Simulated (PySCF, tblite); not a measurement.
# C₄H₁₄B₂P₂: geometry, infrared bands and NMR shifts

Aim: predict the infrared bands and NMR shifts of C₄H₁₄B₂P₂ (`C=C(C)[B@H-]1[PH2+][B@H-](C)[PH2+]1`).

The runs use tblite 0.8.0 and PySCF 2.14.0, with density-fitted response routines of our own; the level of theory stands in each step. All values are computed, except where a source is named. Atoms count from 0, in the outputs and in this text.

## (1) The starting structure

22 atoms, charge 0, multiplicity 1; geometry from: force field or distance geometry start.

Bonds of the start (Å): C0–C1 1.33, C1–C2 1.51, C1–B3 1.56, B3–P4 1.90, P4–B5 1.91, B5–C6 1.59, B5–P7 1.88, P7–B3 1.90, C0–H8 1.08, C0–H9 1.10, C2–H10 1.11, C2–H11 1.10, C2–H12 1.13, B3–H13 1.18, P4–H14 1.40, P4–H15 1.40, B5–H16 1.19, C6–H17 1.11, C6–H18 1.12, C6–H19 1.09, P7–H20 1.40, P7–H21 1.41.

## (2) Optimising the geometry with GFN2-xTB

What the job is given:

```
{"job": {"kind": "relax", "xc": "GFN2-xTB", "basis": "xTB"}, "charge": 0, "multiplicity": 1}
C     -1.660300     1.542900     0.771900
C     -1.767300     0.317800     0.269000
C     -2.901700    -0.573800     0.703600
B     -0.747100    -0.295600    -0.739200
P      0.571700    -1.428000     0.025100
B      1.640300     0.145300     0.198100
C      3.172400    -0.101300    -0.142800
P      0.681500     0.840500    -1.256900
H     -0.841100     2.182200     0.475000
H     -2.384000     1.964800     1.478300
H     -2.726900    -1.582200     0.286600
H     -3.061500    -0.570100     1.791400
H     -3.859100    -0.205100     0.223100
H     -1.261300    -0.856700    -1.643000
H      1.177900    -2.224900    -0.956000
H      0.231400    -2.057400     1.230400
H      1.468000     0.734600     1.217300
H      3.838000     0.549800     0.455700
H      3.433400    -1.177800     0.003400
H      3.318000     0.155300    -1.187200
H      0.418100     2.203900    -1.120100
H      1.249300     0.455400    -2.485300
```

Started as:

```
$ OMP_NUM_THREADS=1 python probes_run.py task.json out
```

The driver reads the jobs from task.json and runs them one after another.

What it wrote:

```text
step      E/eV     max force
  0    -629.44559    1.577
  1    -629.64483    1.032
  2    -629.84582    1.030
  3    -630.00846    1.260
  4    -630.20274    0.946
  5    -630.28204    0.718
  6    -630.32405    0.377
  7    -630.34329    0.336
  8    -630.35664    0.233
  9    -630.36601    0.251
 10    -630.37419    0.210
 11    -630.38152    0.220
 12    -630.38740    0.149
 13    -630.39195    0.186
 14    -630.39594    0.187
 15    -630.39943    0.121
 16    -630.40241    0.129
 17    -630.40519    0.154
 18    -630.40816    0.207
 19    -630.41122    0.182
 20    -630.41369    0.113
 21    -630.41530    0.094
 22    -630.41649    0.085
 23    -630.41761    0.093
 24    -630.41861    0.064
 25    -630.41946    0.062
 26    -630.42028    0.063
 27    -630.42125    0.089
 28    -630.42251    0.108
 29    -630.42407    0.103
 30    -630.42588    0.098
 31    -630.42793    0.116
 32    -630.43018    0.105
 33    -630.43242    0.140
 34    -630.43456    0.129
 35    -630.43681    0.123
 36    -630.43922    0.126
 37    -630.44151    0.097
 38    -630.44351    0.101
 39    -630.44549    0.117
 40    -630.44799    0.154
 41    -630.45105    0.170
 42    -630.45385    0.153
 43    -630.45197    0.302
 44    -630.45790    0.121
 45    -630.45963    0.113
 46    -630.46568    0.159
 47    -630.46778    0.178
 48    -630.47106    0.128
 49    -630.47357    0.169
 50    -630.47661    0.146
 51    -630.47930    0.141
 52    -630.48153    0.146
 53    -630.48365    0.120
 54    -630.48575    0.124
 55    -630.48865    0.146
 56    -630.49013    0.100
 57    -630.49181    0.083
 58    -630.49310    0.104
 59    -630.49473    0.131
 60    -630.49644    0.145
 61    -630.49807    0.100
 62    -630.49962    0.080
 63    -630.50078    0.084
 64    -630.50227    0.101
 65    -630.50356    0.095
 66    -630.50463    0.072
 67    -630.50550    0.067
 68    -630.50630    0.061
 69    -630.50687    0.053
 70    -630.50730    0.036
 71    -630.50757    0.040
 72    -630.50783    0.040
 73    -630.50810    0.030
 74    -630.50834    0.027
 75    -630.50852    0.029
 76    -630.50866    0.027
 77    -630.50879    0.023
 78    -630.50892    0.021
 79    -630.50905    0.023
 80    -630.50918    0.023
 81    -630.50929    0.022
 82    -630.50941    0.025
 83    -630.50957    0.025
 84    -630.50980    0.035
 85    -630.51009    0.039
 86    -630.51040    0.043
 87    -630.51066    0.041
 88    -630.51090    0.038
 89    -630.51111    0.029
 90    -630.51127    0.024
 91    -630.51138    0.024
 92    -630.51147    0.021
 93    -630.51155    0.024
 94    -630.51164    0.022
 95    -630.51172    0.020
 96    -630.51181    0.018
 97    -630.51188    0.016
 98    -630.51194    0.013
 99    -630.51196    0.009
```

Along the way: (not every step is listed)

```
step  energy from step 0 (eV)  largest force (eV/Å)
   0                   0.0000                1.5765
   1                  -0.1992                1.0319
   2                  -0.4002                1.0297
   3                  -0.5629                1.2599
   4                  -0.7571                0.9458
   5                  -0.8365                0.7183
   6                  -0.8785                0.3769
   7                  -0.8977                0.3355
   8                  -0.9110                0.2326
  16                  -0.9568                0.1295
  24                  -0.9730                0.0639
  32                  -0.9846                0.1045
  40                  -1.0024                0.1540
  48                  -1.0255                0.1276
  56                  -1.0445                0.1001
  64                  -1.0567                0.1011
  72                  -1.0622                0.0399
  80                  -1.0636                0.0226
  88                  -1.0653                0.0381
  94                  -1.0661                0.0225
  95                  -1.0661                0.0200
  96                  -1.0662                0.0179
  97                  -1.0663                0.0157
  98                  -1.0663                0.0135
  99                  -1.0664                0.0093
```

Close pairs (by a distance rule), those that changed most:

```
  bond  before (Å)  after (Å)  change (Å)
 B5–P7       1.876      1.969      +0.093
 B3–P4       1.899      1.974      +0.075
 B3–P7       1.897      1.961      +0.064
 P4–B5       1.910      1.969      +0.060
C2–H12       1.133      1.090      -0.043
 C1–B3       1.560      1.600      +0.040
C6–H18       1.117      1.089      -0.028
 B5–C6       1.589      1.614      +0.026
```

The end geometry stands in the next job.

## (3) Harmonic vibrations with GFN2-xTB

What the job is given:

```
{"job": {"kind": "ir", "xc": "GFN2-xTB", "basis": "xTB"}, "charge": 0, "multiplicity": 1}
C     -1.720511     1.514127     0.900948
C     -1.831243     0.337966     0.296971
C     -2.926725    -0.611214     0.700900
B     -0.851297    -0.181600    -0.856814
P      0.488137    -1.374071    -0.031792
B      1.745453     0.123099     0.203990
C      3.290896    -0.169742    -0.159226
P      0.666873     1.017863    -1.178660
H     -0.949633     2.222892     0.629190
H     -2.392847     1.834184     1.683525
H     -2.507135    -1.590600     0.936382
H     -3.478521    -0.246747     1.565454
H     -3.622005    -0.745418    -0.127463
H     -1.367827    -0.618816    -1.829815
H      0.963000    -2.355822    -0.895251
H      0.155400    -2.238341     1.006491
H      1.531662     0.637313     1.254861
H      3.873493     0.749285    -0.200656
H      3.764452    -0.805508     0.587310
H      3.408517    -0.666958    -1.122965
H      0.555492     2.398292    -1.319433
H      1.193959     0.789199    -2.445578
```

What it wrote:

```text
mode    cm-1     km/mol
  1      39.2      0.31
  2      65.2      0.17
  3     108.9      0.45
  4     146.4      0.29
  5     158.3      2.26
  6     161.4      0.39
  7     190.7      0.31
  8     209.8      1.71
  9     259.8      1.72
 10     317.9      0.52
 11     336.6      2.73
 12     404.9      0.61
 13     422.0      1.05
 14     466.5      1.99
 15     481.0      0.62
 16     525.5      0.58
 17     531.1      6.24
 18     588.2     22.13
 19     607.7      2.67
 20     646.8      8.59
 21     674.9      3.47
 22     696.2      8.47
 23     768.3     42.39
 24     818.1      0.05
 25     841.0      1.47
 26     881.0      9.36
 27     888.5      6.29
 28     893.5     55.12
 29     949.0    116.71
 30     959.4      4.83
 31     963.0     17.58
 32     977.5     19.92
 33    1023.2     16.47
 34    1042.4      9.07
 35    1058.3     72.53
 36    1086.7    163.67
 37    1112.6     25.82
 38    1217.7      2.19
 39    1396.3      2.21
 40    1404.5      5.85
 41    1423.9      2.25
 42    1480.9      3.66
 43    1490.3      2.24
 44    1514.4      0.05
 45    1519.1      1.88
 46    1690.7      4.81
 47    2267.2    377.30
 48    2271.8     66.20
 49    2289.6     15.13
 50    2297.8    410.11
 51    2464.8     85.01
 52    2490.5    128.25
 53    2980.8     41.31
 54    2989.0     48.99
 55    3006.3     32.10
 56    3011.2     46.29
 57    3018.9     37.66
 58    3026.0     30.25
 59    3041.4     52.81
 60    3070.2     92.79
```

The strongest bands and the atoms that carry them (share of the mass-weighted mode):

```
cm⁻¹  km/mol                                   atoms
 949   116.7             H16 48 %, B5 16 %, H17 11 %
1058    72.5                       H16 41 %, B5 22 %
1087   163.7  H14 33 %, H15 31 %, H21 17 %, H20 15 %
2267   377.3                      H20 77 %, H15 11 %
2298   410.1            H21 53 %, H14 24 %, H15 12 %
2465    85.0                                H16 93 %
2490   128.2                                H13 92 %
3070    92.8                                 H9 85 %
```

## (4) NMR shieldings: PBE0/pcSseg-1

Settings changed since step 3:

```diff
@@ -1,2 +1,2 @@
-{"job": {"kind": "ir", "xc": "GFN2-xTB", "basis": "xTB"}, "charge": 0, "multiplicity": 1}
+{"job": {"kind": "nmr", "xc": "PBE0", "basis": "pcSseg-1"}, "charge": 0, "multiplicity": 1}
 C     -1.720511     1.514127     0.900948
```

Method: GIAO PBE0/pcSseg-1 NMR shielding, non-relativistic, gas phase.

What it wrote:

```text
coarse grid: 18448 points
cycle   1  E = -892.5155603911  dE =  8.579e-01  |g| = 5.751e-01  |ddm| = 4.183e+00
cycle   2  E = -892.4732973631  dE =  4.226e-02  |g| = 6.889e-01  |ddm| = 1.596e+00
cycle   3  E = -892.6165836946  dE = -1.433e-01  |g| = 7.269e-02  |ddm| = 9.666e-01
cycle   4  E = -892.6174053867  dE = -8.217e-04  |g| = 4.532e-02  |ddm| = 1.043e-01
cycle   5  E = -892.6178972521  dE = -4.919e-04  |g| = 1.070e-02  |ddm| = 4.834e-02
cycle   6  E = -892.6179290552  dE = -3.180e-05  |g| = 2.590e-03  |ddm| = 1.731e-02
cycle   7  E = -892.6179309978  dE = -1.943e-06  |g| = 3.422e-04  |ddm| = 3.619e-03
final grid: 166312 points
cycle   8  E = -892.6643840378  dE = -5.214e-05  |g| = 9.297e-03  |ddm| = 4.407e-02
cycle   9  E = -892.6643746282  dE =  9.410e-06  |g| = 1.099e-02  |ddm| = 2.205e-02
cycle  10  E = -892.6644079883  dE = -3.336e-05  |g| = 1.183e-03  |ddm| = 1.259e-02
cycle  11  E = -892.6644083165  dE = -3.282e-07  |g| = 3.466e-04  |ddm| = 1.387e-03
cycle  12  E = -892.6644083454  dE = -2.893e-08  |g| = 1.030e-04  |ddm| = 4.500e-04
cycle  13  E = -892.6644083483  dE = -2.945e-09  |g| = 2.217e-05  |ddm| = 1.668e-04
cycle  14  E = -892.6644083485  dE = -1.437e-10  |g| = 5.421e-06  |ddm| = 3.981e-05
converged SCF energy = -892.6644083485

GIAO shielding tensors (ppm)
atom      isotropic    diamagn.    paramagn.     s11        s22        s33       span
  0 C       61.220     254.968    -193.748    -41.623     87.292    137.993    179.616
  1 C       30.734     259.464    -228.730    -91.672      3.418    180.456    272.128
  2 C      158.188     245.886     -87.698    138.704    150.241    185.618     46.914
  3 B      126.428     192.665     -66.237    118.061    124.288    136.935     18.874
  4 P      466.958     970.282    -503.324    360.336    506.557    533.982    173.646
  5 B      126.209     192.966     -66.757     97.228    137.456    143.942     46.714
  6 C      181.417     245.188     -63.771    172.446    181.235    190.568     18.122
  7 P      465.875     970.907    -505.032    366.879    503.043    527.704    160.825
  8 H       26.576      34.198      -7.622     23.897     24.627     31.203      7.306
  9 H       26.139      31.127      -4.988     23.514     25.001     29.903      6.388
 10 H       29.872      30.506      -0.634     25.244     30.761     33.611      8.367
 11 H       29.821      28.949       0.871     25.962     28.243     35.257      9.295
 12 H       29.618      27.689       1.930     25.736     27.690     35.429      9.693
 13 H       28.664      31.368      -2.704     25.853     27.687     32.451      6.598
 14 H       28.432      32.706      -4.274     24.480     26.171     34.644     10.164
 15 H       27.979      31.876      -3.897     23.235     25.149     35.554     12.318
 16 H       28.314      30.527      -2.214     26.014     28.490     30.438      4.424
 17 H       31.454      28.618       2.835     26.791     28.522     39.047     12.255
 18 H       31.452      28.716       2.735     26.835     28.359     39.160     12.325
 19 H       31.602      30.029       1.573     27.528     30.990     36.289      8.762
 20 H       27.712      32.010      -4.298     22.915     24.680     35.542     12.626
 21 H       28.404      32.930      -4.526     24.638     26.215     34.358      9.720
```

Wall time 87 s (1 thread of Arm Neoverse N1, shared host); peak memory 1 GiB.

Shifts follow as δ = σ(reference) − σ, with reference shieldings (ppm) from runs at the same level and on the same kind of geometry: 1H TMS 31.72, 13C TMS 186.9, 31P H3PO4 318.4, 11B BF3·OEt2 100.1. The references are single molecules in the gas phase, so shifts against H2O, NH3, PH3, H3PO4 or CFCl3 are not on the usual liquid scales and can be off by tens of ppm. Atoms listed in one row are averaged.

```
        atoms                                                   environment  σ (ppm)  δ (ppm)  δ scaled to CDCl3
           C1                               fully substituted alkene carbon     30.7    156.2              150.5
           C0                                          terminal =CH2 carbon     61.2    125.7              120.8
           C2                                         allylic methyl carbon    158.2     28.7               26.1
           C6                                     methyl carbon bonded to B    181.4      5.5                3.5
           H9                            hydrogen on a terminal =CH2 carbon    26.14     5.58               5.36
           H8                            hydrogen on a terminal =CH2 carbon    26.58     5.14               4.95
     H15, H20  hydrogen on a phosphorus bonded to 2 B, in a 4-membered ring    27.85     3.87                  –
          H16    hydrogen on a boron bonded to C, 2 P, in a 4-membered ring    28.31     3.40                  –
     H14, H21  hydrogen on a phosphorus bonded to 2 B, in a 4-membered ring    28.42     3.30                  –
          H13    hydrogen on a boron bonded to C, 2 P, in a 4-membered ring    28.66     3.05                  –
H10, H11, H12                          hydrogen on an allylic methyl carbon    29.77     1.95               1.94
H17, H18, H19                       hydrogen on a methyl carbon bonded to B    31.50     0.21               0.31
           B5               boron bonded to C, 2 P, H, in a 4-membered ring    126.2    -26.1                  –
           B3               boron bonded to C, 2 P, H, in a 4-membered ring    126.4    -26.4                  –
       P4, P7           phosphorus bonded to 2 B, 2 H, in a 4-membered ring    466.4   -148.0                  –
```

The scaled column applies a straight-line fit of computed shieldings to shifts measured in CDCl3 (root-mean-square error 0.16 ppm for H, 1.9 ppm for C).

Charges from the same density, by scheme (e):

```
 atoms  Mulliken    IAO  Hirshfeld  ESP fit
    C0     -0.11  -0.33      -0.12    -0.65
    C1     -0.47  -0.06      -0.05     0.32
    C2     -0.17  -0.41      -0.12    -0.50
    B3     -0.11  -0.43      -0.07    -0.15
P4, P7      0.00   0.51       0.22     0.02
    B5     -0.22  -0.40      -0.05     0.28
    C6     -0.42  -0.54      -0.21    -0.68
```

Mayer bond orders: C0–C1 1.95, C1–C2 1.06, C1–B3 0.92, B3–P4 0.79, P4–B5 0.79, B5–C6 1.05, B5–P7 0.79, P7–B3 0.83.

Ring of atoms B3, P4, B5, P7: NICS(0) -3.2, NICS(1) -2.7, NICS(1)zz 3.6 ppm (means of both faces; NICS(1) differs between them: -4.0 and -1.4).

## (5) Results

```
                                                                 quantity                                               value
                                strongest single infrared mode (GFN2-xTB)                               2298 cm⁻¹, 410 km/mol
                                             zero-point energy (GFN2-xTB)                                      105.3 kcal/mol
                                   13C shifts against TMS (PBE0/pcSseg-1)                         156.2, 125.7, 28.7, 5.5 ppm
   1H shifts against TMS (PBE0/pcSseg-1, means over atoms taken as alike)  5.58, 5.14, 3.87, 3.40, 3.30, 3.05, 1.95, 0.21 ppm
                              11B shifts against BF3·OEt2 (PBE0/pcSseg-1)                                    -26.1, -26.4 ppm
31P shifts against H3PO4 (PBE0/pcSseg-1, means over atoms taken as alike)                                          -148.0 ppm
```

Over 99 steps the energy fell by 1.066 eV; of the close pairs, B5–P7 changed most, 1.876 to 1.969 Å. No mode is imaginary among the 60: a minimum at this level. The strongest single mode, at 2298 cm⁻¹, moves mainly H21. Unscaled tight-binding wavenumbers are off by several per cent, some by more. Its intensities can rank the bands wrongly. C1 (fully substituted alkene carbon) lies farthest downfield among carbon, at 156.2 ppm; an sp2 carbon of a C=C bond. At PBE0/pcSseg-1: The widest tensor belongs to C1: span 272 ppm, with a paramagnetic part of -229 ppm.
